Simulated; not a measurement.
**ZrOs3: a trial structure relaxed**

Where does ZrOs3 go from the start given, BiF3 (D0_3) type (Fm-3m, No. 225)?

Method: DFT PBE, scalar-relativistic, plane waves, PAW.

## 1. The starting structure

It takes space group Fm-3m (No. 225, cubic). Conventional cell: a = 6.356 Å, b = 6.356 Å, c = 6.356 Å, α = 90.00°, β = 90.00°, γ = 90.00°. Zr (site symmetry m-3m) is surrounded by 8 Os at 2.75 Å. Os (site symmetry m-3m) is surrounded by 8 Os at 2.75 Å. Os (site symmetry -43m) has 4 Zr at 2.75 Å and 4 Os at 2.75 Å as nearest neighbours.

As a file:

```xyz
4
Lattice="0.0000 3.1779 3.1779 3.1779 0.0000 3.1779 3.1779 3.1779 0.0000" Properties=species:S:1:pos:R:3 pbc="T T T"
Zr    0.0000    0.0000    0.0000
Os    3.1779    3.1779    3.1779
Os    1.5889    1.5889    1.5889
Os    4.7668    4.7668    4.7668
```

## 2. Probe: one point at the start

input.yaml

```yaml
crystal:
  lattice:
    - [0.0, 3.1778576904, 3.1778576904]
    - [3.1778576904, 0.0, 3.1778576904]
    - [3.1778576904, 3.1778576904, 0.0]
  atoms:
    - { symbol: Zr, position: [0.0, 0.0, 0.0] }
    - { symbol: Os, position: [0.5, 0.5, 0.5] }
    - { symbol: Os, position: [0.25, 0.25, 0.25] }
    - { symbol: Os, position: [0.75, 0.75, 0.75] }
basis:
  ecutwfc: 420
kpoints:
  mp_grid: { grid: [6, 6, 6] }
hamiltonian:
  xc: pbe
scf:
  occupations: { method: gaussian, width: 0.1 }
  lower_state_search: "off"
output:
  forces: true
  stress: true
  eigenvalues: true
```

Run with:

```console
dft run input.yaml --threads 1 --pin off --max-ram 2560MiB --backend cpu --events-out ev --progress --plain --runs-dir out
```

Output, cut to the lines that bear on the results:

```text
[...]
SCF converged after 6 iterations
Free energy (F): -38336.114231 eV
[...]
E sigma→0 (E₀):  -38336.084964 eV
Entropy (-TS):   -0.058533 eV (-14.633 meV/atom)
Fermi energy:    22.020048 eV
[...]
--- Forces (eV/Å), atoms counted from 1 ---
  atom   1  Zr    -0.00000000    -0.00000000    -0.00000000
  atom   2  Os     0.00000000    -0.00000000    -0.00000000
  atom   3  Os     0.00000000    -0.00000000    -0.00000000
  atom   4  Os     0.00000000    -0.00000000    -0.00000000
[...]
--- Stress (GPa, compression-positive) ---
        0.850354       0.000000      -0.000000
        0.000000       0.850354       0.000000
       -0.000000       0.000000       0.850354
  P = ⅓ Tr σ = 0.8504 GPa (8.504 kbar)
--- Band table (eV; the first three rows and the last of 16) ---
[...]
```

Run time: 2.5 s. Hardware: 1 thread of Arm Neoverse V1, shared host; peak memory 0.34 GiB.

The probe gives pressure 0.9 GPa, largest force 0.00 eV/Å, gap on this mesh none (metal). The gap decides the next run's mesh: 12×12×12 points.

## 3. Relaxing cell and atoms

Changes to input.yaml since step 2:

```diff
@@ -13,3 +13,3 @@
 kpoints:
-  mp_grid: { grid: [6, 6, 6] }
+  mp_grid: { grid: [12, 12, 12] }
 hamiltonian:
@@ -18,3 +18,2 @@
   occupations: { method: gaussian, width: 0.1 }
-  lower_state_search: "off"
 output:
@@ -23 +22,6 @@
   eigenvalues: true
+relax:
+  adjacent_minimum: "off"
+  f_tol: 0.01
+  max_steps: 80
+  cell: { stress_tol: 0.05 }
```

Run with:

```console
dft run input.yaml --threads 1 --pin off --max-ram 2560MiB --backend cpu --events-out ev --progress --plain --runs-dir out
```

Output:

```text
Warning: RAYON_NUM_THREADS=1 ignored (pool sized by the plan → 1); use --threads N
Engine: dft, aarch64-unknown-linux-gnu
Pseudopotentials: kind: paw
Pseudopotential: Zr, paw, valence charge 12, recommended cutoff 420 eV (normal), Zr.paw
Pseudopotential: Os, paw, valence charge 16, recommended cutoff 420 eV (normal), Os.paw
Functional definition: PBE
  parameter kappa = 0.804
  parameter beta = 0.06672455060314922
  exchange = pbe_x(kappa = kappa, mu = beta*pi^2/3)
  correlation = pbe_c(beta = beta)
Crystal: 4 atoms, lattice volume = 64.185 Å³
Basis set: ecut = 420 eV, 1243 PW (Γ), exchange–correlation on 64×64×64 points (8 copies of the dense FFT grid, shifted against one another)
Bands: 36, of which v1, the nominal top of the filled ones, is band 30 counted from 1 (29 counted from 0)
Symmetry: 48 space group operations
Space group: Fm-3m (ITA 225), of the structure as read, at distance tolerance 4.0e-5 Å
k-points: 72 of 1728
Non-local potential: Zr, projectors of the file, l = 0: 3, l = 1: 2, l = 2: 2, l = 3: 2
Non-local potential: Os, projectors of the file, l = 0: 3, l = 1: 2, l = 2: 2, l = 3: 1
PAW form: soft (Blöchl's): semilocal exchange-correlation on the pseudo side does not see the compensation charge
PAW one-centre angular grid: Zr, 590 points (default); XC on 64 Gauss nodes
PAW one-centre angular grid: Os, 590 points (default); XC on 64 Gauss nodes
Initial density: superposition of atomic densities (neutral atoms: chi_scale 0, normalization atom), corrected by the library's trained network
Initial wavefunctions: pseudopotential atomic-orbital guess
Functional: x = pbe(κ = 0.804, μ = 0.2195149727645171), c = pbe(β = 0.06672455060314922)
SCF iter   1: F=—  HF=-38336.135863 eV  |F-HF|=—  |Δ(HF+E_count)|=         —  Δρ=9.37e-3  dr2=9.34e-2  ethr=1.77e-3  ⟨swp⟩=4.9  Hψ=8223  notcnv=0
preconditioner: auto → Kerker (q_TF=auto, 2.698 Å⁻¹)  [metal: Δε(μ)=0.002 eV  Ē_g=8.951 eV  σ=0.100 eV  W_gap=0.01  n_scr=14 (ndim 8)  ℏωp=27.0 eV  f_vac=0.000  D(μ)=8.62/eV (n_scr^D=136)]
SCF iter   2: F=—  HF=-38336.130868 eV  |F-HF|=—  |Δ(HF+E_count)|=   5.00e-3  Δρ=4.69e-3  dr2=2.33e-2  ethr=1.56e-4  ⟨swp⟩=1.0  Hψ=3168  notcnv=0
SCF iter   3: F=—  HF=-38336.129078 eV  |F-HF|=—  |Δ(HF+E_count)|=   1.79e-3  Δρ=4.99e-4  dr2=1.28e-4  ethr=3.88e-5  ⟨swp⟩=1.9  Hψ=2788  notcnv=0
SCF iter   4: F=—  HF=-38336.129092 eV  |F-HF|=—  |Δ(HF+E_count)|=   1.37e-5  Δρ=7.35e-5  dr2=3.36e-6  ethr=2.13e-7  ⟨swp⟩=2.0  Hψ=3484  notcnv=0
SCF iter   5: F=—  HF=-38336.129093 eV  |F-HF|=—  |Δ(HF+E_count)|=   1.66e-6  Δρ=1.97e-5  dr2=1.91e-7  ethr=5.60e-9  ⟨swp⟩=2.6  Hψ=4022  notcnv=0
SCF iter   6: F=-38336.129093 eV  HF=-38336.129093 eV  |F-HF|=2.04e-10  |Δ(HF+E_count)|=   3.78e-8  Δρ=2.61e-6  dr2=2.59e-9  ethr=1.67e-10  ⟨swp⟩=4.9  Hψ=8394  notcnv=0
the search or the solves at the SCF's close seem to have found levels that the self-consistency loop had missed (the run counts 1). By its estimate they hold under 1e-12 electrons; where the run keeps them, the occupations were computed again with them
SCF 1 converged in 6 iterations: F = -38336.129093 eV  dr2 = 2.59e-9
relax step   1: F+E_penalty+E_count = -38336.12909332 eV  Δ(F+E_penalty+E_count) = +0.000e0 eV  max|allowed force component| = 4.395e-17 eV/Å  Δτ_max = 0.0000 Å  P = +0.686 GPa  Ω = 64.185 Å³  (6 SCF iters, dr2 threshold 1.00e-7 eV, accepted)
Crystal: 4 atoms, lattice volume = 64.793 Å³
Initial density: handed on by an earlier stage of this run
Initial wavefunctions: those handed on with the density
iter 1 solved again at ethr=4.96e-6 eV; its pass at ethr=3.10e-3 eV (dr2=2.97e-3 eV) is discarded
SCF iter   1: F=—  HF=-38336.127208 eV  |F-HF|=—  |Δ(HF+E_count)|=         —  Δρ=1.48e-3  dr2=3.13e-3  ethr=4.96e-6  ⟨swp⟩=2.6  Hψ=11368  notcnv=0
preconditioner: auto → Kerker (q_TF=auto, 2.694 Å⁻¹)  [metal: Δε(μ)=0.006 eV  Ē_g=8.897 eV  σ=0.100 eV  W_gap=0.03  n_scr=14 (ndim 8)  ℏωp=26.9 eV  f_vac=0.000  D(μ)=8.77/eV (n_scr^D=136)]
SCF iter   2: F=—  HF=-38336.126877 eV  |F-HF|=—  |Δ(HF+E_count)|=   3.31e-4  Δρ=7.16e-4  dr2=8.07e-4  ethr=4.96e-6  ⟨swp⟩=1.3  Hψ=2634  notcnv=0
SCF iter   3: F=—  HF=-38336.126755 eV  |F-HF|=—  |Δ(HF+E_count)|=   1.22e-4  Δρ=1.27e-4  dr2=9.56e-6  ethr=1.35e-6  ⟨swp⟩=2.0  Hψ=3249  notcnv=0
SCF iter   4: F=—  HF=-38336.126751 eV  |F-HF|=—  |Δ(HF+E_count)|=   4.45e-6  Δρ=1.60e-5  dr2=7.78e-8  ethr=1.59e-8  ⟨swp⟩=2.0  Hψ=3489  notcnv=0
iter 5 did not close the SCF: its close was put off for the readings that it lacked (scf_convergence_deferred on its scf_iter line)
SCF iter   5: F=-38336.126751 eV  HF=-38336.126751 eV  |F-HF|=2.04e-9  |Δ(HF+E_count)|=   1.73e-8  Δρ=2.63e-6  dr2=4.58e-9  ethr=1.30e-10  ⟨swp⟩=2.1  Hψ=4392  notcnv=0
SCF iter   6: F=-38336.126751 eV  HF=-38336.126751 eV  |F-HF|=1.46e-11  |Δ(HF+E_count)|=  1.60e-10  Δρ=3.46e-7  dr2=7.47e-11  ethr=7.63e-12  ⟨swp⟩=1.1  Hψ=6397  notcnv=0
SCF 2 converged in 6 iterations: F = -38336.126751 eV  dr2 = 7.47e-11
relax step   2: F+E_penalty+E_count = -38336.12675098 eV  Δ(F+E_penalty+E_count) = +2.342e-3 eV  max|allowed force component| = 1.457e-16 eV/Å  Δτ_max = 0.0000 Å  P = -1.767 GPa  Ω = 64.793 Å³  energy of the carried Pulay correction = -2.511e-4 eV  (6 SCF iters, dr2 threshold 4.00e-7 eV, rejected (line search))
Crystal: 4 atoms, lattice volume = 64.354 Å³
iter 1 solved again at ethr=2.60e-6 eV; its pass at ethr=3.10e-3 eV (dr2=1.56e-3 eV) is discarded
SCF iter   1: F=—  HF=-38336.129618 eV  |F-HF|=—  |Δ(HF+E_count)|=         —  Δρ=1.07e-3  dr2=1.61e-3  ethr=2.60e-6  ⟨swp⟩=2.8  Hψ=11459  notcnv=0
preconditioner: auto → Kerker (q_TF=auto, 2.697 Å⁻¹)  [metal: Δε(μ)=0.002 eV  Ē_g=8.932 eV  σ=0.100 eV  W_gap=0.01  n_scr=14 (ndim 8)  ℏωp=27.0 eV  f_vac=0.000  D(μ)=8.68/eV (n_scr^D=136)]
SCF iter   2: F=—  HF=-38336.129446 eV  |F-HF|=—  |Δ(HF+E_count)|=   1.73e-4  Δρ=5.19e-4  dr2=4.19e-4  ethr=2.60e-6  ⟨swp⟩=1.2  Hψ=2627  notcnv=0
SCF iter   3: F=—  HF=-38336.129382 eV  |F-HF|=—  |Δ(HF+E_count)|=   6.41e-5  Δρ=9.18e-5  dr2=5.29e-6  ethr=6.98e-7  ⟨swp⟩=2.0  Hψ=3234  notcnv=0
SCF iter   4: F=—  HF=-38336.129380 eV  |F-HF|=—  |Δ(HF+E_count)|=   1.53e-6  Δρ=1.20e-5  dr2=4.72e-8  ethr=8.81e-9  ⟨swp⟩=2.0  Hψ=3489  notcnv=0
SCF iter   5: F=—  HF=-38336.129380 eV  |F-HF|=—  |Δ(HF+E_count)|=   8.55e-9  Δρ=1.93e-6  dr2=2.69e-9  ethr=7.87e-11  ⟨swp⟩=2.0  Hψ=4485  notcnv=0
SCF iter   6: F=-38336.129380 eV  HF=-38336.129380 eV  |F-HF|=7.28e-12  |Δ(HF+E_count)|=  2.91e-11  Δρ=2.50e-7  dr2=2.95e-11  ethr=1.00e-12  ⟨swp⟩=3.7  Hψ=10485  notcnv=0
SCF 3 converged in 6 iterations: F = -38336.129380 eV  dr2 = 2.95e-11
relax step   3: F+E_penalty+E_count = -38336.12938011 eV  Δ(F+E_penalty+E_count) = -2.868e-4 eV  max|allowed force component| = 2.452e-16 eV/Å  Δτ_max = 0.0000 Å  P = -0.008 GPa  Ω = 64.354 Å³  energy of the carried Pulay correction = -7.003e-5 eV  (6 SCF iters, accepted)
Initial wavefunctions: pseudopotential atomic-orbital guess (no wavefunctions were taken with the density)
iter 1 solved again at ethr=3.38e-8 eV; its pass at ethr=3.10e-3 eV (dr2=2.03e-5 eV) is discarded
SCF iter   1: F=—  HF=-38336.129469 eV  |F-HF|=—  |Δ(HF+E_count)|=         —  Δρ=7.53e-6  dr2=5.59e-9  ethr=3.38e-8  ⟨swp⟩=3.0  Hψ=15729  notcnv=0
preconditioner: auto → Kerker (q_TF=auto, 2.697 Å⁻¹)  [metal: Δε(μ)=0.005 eV  Ē_g=8.927 eV  σ=0.100 eV  W_gap=0.03  n_scr=14 (ndim 8)  ℏωp=27.0 eV  f_vac=0.000  D(μ)=8.68/eV (n_scr^D=136)]
SCF iter   2: F=—  HF=-38336.129459 eV  |F-HF|=—  |Δ(HF+E_count)|=   9.88e-6  Δρ=3.97e-6  dr2=1.43e-9  ethr=9.31e-12  ⟨swp⟩=2.9  Hψ=5330  notcnv=0
iter 3 did not close the SCF: its close was put off for the readings that it lacked (scf_convergence_deferred on its scf_iter line)
SCF iter   3: F=-38336.129459 eV  HF=-38336.129459 eV  |F-HF|=2.18e-11  |Δ(HF+E_count)|=  4.00e-10  Δρ=2.54e-7  dr2=3.13e-11  ethr=2.38e-12  ⟨swp⟩=3.0  Hψ=4754  notcnv=0
iter 4 did not close the SCF: its close was put off for the readings that it lacked (scf_convergence_deferred on its scf_iter line)
SCF iter   4: F=-38336.129459 eV  HF=-38336.129459 eV  |F-HF|=0.00e0  |Δ(HF+E_count)|=  7.28e-12  Δρ=8.56e-8  dr2=4.97e-12  ethr=1.00e-12  ⟨swp⟩=1.0  Hψ=2592  notcnv=0
iter 5 did not close the SCF: its close was put off for the readings that it lacked (scf_convergence_deferred on its scf_iter line)
SCF iter   5: F=-38336.129459 eV  HF=-38336.129459 eV  |F-HF|=1.46e-11  |Δ(HF+E_count)|=    0.00e0  Δρ=9.57e-9  dr2=3.31e-14  ethr=1.00e-12  ⟨swp⟩=1.0  Hψ=2592  notcnv=0
iter 6 did not close the SCF: its close was put off for the readings that it lacked (scf_convergence_deferred on its scf_iter line)
SCF iter   6: F=-38336.129459 eV  HF=-38336.129459 eV  |F-HF|=0.00e0  |Δ(HF+E_count)|=    0.00e0  Δρ=2.01e-9  dr2=1.96e-15  ethr=1.00e-12  ⟨swp⟩=1.0  Hψ=2592  notcnv=0
SCF iter   7: F=-38336.129459 eV  HF=-38336.129459 eV  |F-HF|=0.00e0  |Δ(HF+E_count)|=    0.00e0  Δρ=4.58e-10  dr2=1.62e-16  ethr=1.00e-12  ⟨swp⟩=1.0  Hψ=5472  notcnv=0
SCF 4 converged in 7 iterations: F = -38336.129459 eV  dr2 = 1.62e-16
relax step   4: F+E_penalty+E_count = -38336.12945908 eV  Δ(F+E_penalty+E_count) = -7.897e-5 eV  max|allowed force component| = 2.035e-16 eV/Å  Δτ_max = 0.0000 Å  P = -0.010 GPa  Ω = 64.354 Å³  stress off target by 9.56e-3 GPa  SCF on the basis re-selected at this cell (its energy is not comparable with the rows above)  (7 SCF iters)
basis re-selected at this cell: Δ(F+E_penalty+E_count) = -7.897e-5 eV, ΔP = -0.001 GPa vs the last step (what re-selecting the basis moved, of the pressure what is left beyond the Pulay correction that the steps carried, after the strain that the cell walked since its last selection, with what the two solves' SCF thresholds leave and, on support functions, any second-order correction that the steps lacked; it is no measure of the basis error at this ecutwfc). This SCF's stress stands 9.56e-3 GPa from its target on what of the cell is left free (relax.cell.stress_tol is 5.00e-2 GPa) and its largest allowed force component is 2.04e-16 eV/Å (relax.f_tol is 1.00e-2 eV/Å): within both
SCF converged after 7 iterations
Free energy (F): -38336.129459 eV
Harris-Foulkes:  -38336.129459 eV  (|F-HF|=0.00e0)
Internal energy: -38336.086071 eV  (E = F + TS)
E sigma→0 (E₀):  -38336.107765 eV
Entropy (-TS):   -0.043388 eV (-10.847 meV/atom)
Fermi energy:    21.955785 eV
--- Per-component energies (eV) ---
  E_band       = -376.587371
  E_kinetic    = 2023.394334
  E_local      = -3313.126561  (includes V_loc(G=0)·N_el)
  E_nonlocal   = 72.792548
  E_hartree    = 1295.957110
  E_xc         = -961.827863
  E_vxc        = -1043.023022  (∫ρ·V_xc dr)
  E_paw        = -29989.088585  (= ΣΔE_a)
  E_vpaw       = -708.538673  (= ΣTr[D̂ρ^β])
  E_aug_tail   = -0.000216  (compensation charges beyond the density's cutoff)
  E_ewald      = -7464.186838
  E_smearing   = -0.043388  (= −TS)
  E_closure    = -0.000000  (closes the sum)
  Σ components = -38336.129459   (vs F -38336.129459, Δ=0.00e0)
--- Forces (eV/Å), atoms counted from 1 ---
  atom   1  Zr    -0.00000000     0.00000000     0.00000000
  atom   2  Os     0.00000000    -0.00000000    -0.00000000
  atom   3  Os    -0.00000000    -0.00000000    -0.00000000
  atom   4  Os     0.00000000     0.00000000     0.00000000
  max |Σ_I F_I| component: 5.55e-17 eV/Å
--- Stress (GPa, compression-positive) ---
       -0.009557       0.000000      -0.000000
        0.000000      -0.009557       0.000000
       -0.000000       0.000000      -0.009557
  P = ⅓ Tr σ = -0.0096 GPa (-0.096 kbar)
--- Band table (eV; the first three rows and the last of 72) ---
  k-point 0: bands = ["-64.4400", "-64.2924", "-64.2922", "-26.5145", "-23.9622", "-23.9622", "-23.9622", "-23.7923", "-23.7923", "-23.7923", "-23.5858", "-23.5858", "-23.5858", "-4.6923", "-4.6923", "-4.6923", "12.7055", "15.8902", "15.8902", "18.2675", "18.2675", "18.2675", "18.3369", "18.3369", "18.3369", "20.0466", "20.0466", "20.0466", "22.0807", "22.0807", "22.5603", "22.5603", "25.5586", "25.5586", "25.5586", "26.1547"]
  k-point 1: bands = ["-64.4396", "-64.2927", "-64.2924", "-26.5157", "-23.9662", "-23.9662", "-23.9662", "-23.7887", "-23.7887", "-23.7819", "-23.5907", "-23.5855", "-23.5855", "-4.6944", "-4.6920", "-4.6920", "12.8236", "15.9655", "15.9655", "17.8671", "18.1120", "18.1120", "18.4816", "18.4816", "18.5800", "20.0052", "20.0052", "20.1216", "22.0482", "22.0482", "22.5612", "22.5612", "24.8705", "25.4464", "25.4464", "26.0597"]
  k-point 2: bands = ["-64.4383", "-64.2936", "-64.2928", "-26.5193", "-23.9763", "-23.9763", "-23.9739", "-23.7796", "-23.7796", "-23.7549", "-23.6059", "-23.5845", "-23.5845", "-4.7001", "-4.6914", "-4.6914", "13.1651", "16.1857", "16.1857", "17.4283", "17.9557", "17.9557", "18.5977", "18.6031", "18.6031", "19.8676", "19.8676", "20.3295", "21.9813", "21.9813", "22.5615", "22.5615", "23.5237", "25.1399", "25.1399", "25.8514"]
  k-point 71: bands = ["-64.4303", "-64.2972", "-64.2972", "-26.5401", "-24.0470", "-23.9765", "-23.9765", "-23.8106", "-23.6906", "-23.6905", "-23.6169", "-23.6169", "-23.5655", "-4.7047", "-4.7047", "-4.6810", "15.8718", "16.0354", "16.0354", "16.9051", "18.0848", "18.4405", "18.4405", "19.1077", "19.1077", "19.2211", "19.2443", "20.1985", "21.5963", "21.7373", "21.7373", "22.1487", "23.2933", "23.5652", "23.5652", "25.4715"]
--- Relaxed structure (3 steps of the walk, 2 accepted, 1 SCFs on fresh bases) ---
  F+E_penalty+E_count = -38336.12945908 eV   max|allowed force component| = 2.035e-16 eV/Å   (the final SCF, on the basis selected at the relaxed cell)
  cell:  # Å, volume = 64.3540 Å³
    - [2.8661467685037693e-35, 3.1806447100295596, 3.1806447100295596]
    - [3.1806447100295596, -8.916901057567283e-35, 3.1806447100295596]
    - [3.1806447100295596, 3.1806447100295596, 5.095372032895589e-35]
  atoms:
    - { symbol: Zr, position: [-3.728607197258481e-36, -2.70274701600218e-36, 9.666759400299767e-37] }
    - { symbol: Os, position: [0.49999999999999994, 0.49999999999999994, 0.49999999999999994] }
    - { symbol: Os, position: [0.24999999999999997, 0.24999999999999997, 0.24999999999999997] }
    - { symbol: Os, position: [0.7499999999999999, 0.7499999999999999, 0.7499999999999999] }
```

It took 36 s on 1 thread of Arm Neoverse V1, shared host; peak memory 0.43 GiB.

Step by step:

```
step  E - E(step 1) (eV/cell)  largest force component (eV/Å)  pressure (GPa)  volume (Å³)
   1                   0.0000                          0.0000            0.69        64.18
   2                   0.0023                          0.0000           -1.77        64.79
   3                  -0.0003                          0.0000           -0.01        64.35
   4                  -0.0004                          0.0000           -0.01        64.35
```

Step 1 is the start. Step 4 repeats the geometry before it on a plane-wave basis chosen anew for that cell, so its energy need not be comparable with the rows above. Step 2 was tried and not accepted.

Lengths and angles in the start's conventional setting:

|  | before | after | change |
| --- | --- | --- | --- |
| a (Å) | 6.356 | 6.361 | +0.1 % |
| b (Å) | 6.356 | 6.361 | +0.1 % |
| c (Å) | 6.356 | 6.361 | +0.1 % |
| volume (Å³/atom) | 16.05 | 16.09 | +0.3 % |
| shortest distance (Å) | 2.752 | 2.755 | +0.1 % |
| space group (0.01 Å) | Fm-3m | Fm-3m | same |

The run keeps the 48 symmetry operations of the start, so it could not have lowered the symmetry.

## 4. Changing settings: ecutwfc 18.4 Ry, lower_state_search light

input.yaml

```yaml
crystal:
  lattice:
    - [0.0, 3.18064471, 3.18064471]
    - [3.18064471, 0.0, 3.18064471]
    - [3.18064471, 3.18064471, 0.0]
  atoms:
    - { symbol: Zr, position: [0.0, 0.0, 0.0] }
    - { symbol: Os, position: [0.5, 0.5, 0.5] }
    - { symbol: Os, position: [0.25, 0.25, 0.25] }
    - { symbol: Os, position: [0.75, 0.75, 0.75] }
basis:
  ecutwfc: "18.4 Ry"
kpoints:
  mp_grid: { grid: [12, 12, 12] }
hamiltonian:
  xc: pbe
scf:
  occupations: { method: gaussian, width: 0.1 }
  lower_state_search: light
output:
  forces: true
  eigenvalues: true
  stress: true
```

Run with:

```console
dft run input.yaml --threads 1 --pin off --max-ram 2560MiB --backend cpu --events-out ev --progress --plain --runs-dir out
```

Output, cut to the lines that bear on the results:

```text
Warning: basis.ecutwfc = 250.34475346308957 eV is below the records' recommended 420 eV, and the density's cutoff is lower with it unless basis.ecutrho_ratio is high enough to keep the records' density cutoff: compare with a run at a higher cutoff
Warning: RAYON_NUM_THREADS=1 ignored (pool sized by the plan → 1); use --threads N
[...]
[... 4 set-up lines as earlier in the session ...]
[...]
Crystal: 4 atoms, lattice volume = 64.354 Å³
Basis set: ecut = 250.34475346308957 eV, 561 PW (Γ), exchange–correlation on 48×48×48 points (8 copies of the dense FFT grid, shifted against one another)
Bands: 36, of which v1, the nominal top of the filled ones, is band 30 counted from 1 (29 counted from 0)
[... 2 set-up lines as earlier in the session ...]
k-points: 72 of 1728
[...]
SCF iter   1: F=—  HF=-38332.584537 eV  |F-HF|=—  |Δ(HF+E_count)|=         —  Δρ=3.00e-2  dr2=4.27e-1  ethr=1.77e-3  ⟨swp⟩=4.4  Hψ=8096  notcnv=0
[...]
SCF iter   6: F=-38332.469407 eV  HF=-38332.469407 eV  |F-HF|=6.14e-9  |Δ(HF+E_count)|=   1.53e-8  Δρ=4.21e-6  dr2=1.17e-8  ethr=1.67e-10  ⟨swp⟩=5.5  Hψ=8540  notcnv=0
[...]
SCF converged after 6 iterations
Free energy (F): -38332.469407 eV
[...]
E sigma→0 (E₀):  -38332.447979 eV
Entropy (-TS):   -0.042856 eV (-10.714 meV/atom)
Fermi energy:    21.977109 eV
[...]
--- Forces (eV/Å), atoms counted from 1 ---
  atom   1  Zr    -0.00000000     0.00000000    -0.00000000
  atom   2  Os     0.00000000    -0.00000000    -0.00000000
  atom   3  Os    -0.00000000    -0.00000000    -0.00000000
  atom   4  Os    -0.00000000     0.00000000     0.00000000
[...]
--- Stress (GPa, compression-positive) ---
        0.968007      -0.000000      -0.000000
       -0.000000       0.968007      -0.000000
       -0.000000       0.000000       0.968007
  P = ⅓ Tr σ = 0.9680 GPa (9.680 kbar)
--- Band table (eV; the first three rows and the last of 72) ---
[...]
```

Run time: 3.6 s. Hardware: 1 thread of Arm Neoverse V1, shared host; peak memory 0.34 GiB.

| run | ending | energy change | pressure (GPa) | gap (eV) | force (eV/Å) | cycles | time |
| --- | --- | --- | --- | --- | --- | --- | --- |
| step 3 | converged | 0 | 0.0 | 0.00 | 0.00 | - | 36 s |
| variant | converged | +915.0 meV/atom | 1.0 | 0.00 | 0.00 | 6 | 3.6 s |

The log warns that the cutoff is under what these potentials recommend, so the shift holds truncation error.

(Part 1 of 2 ends here.)
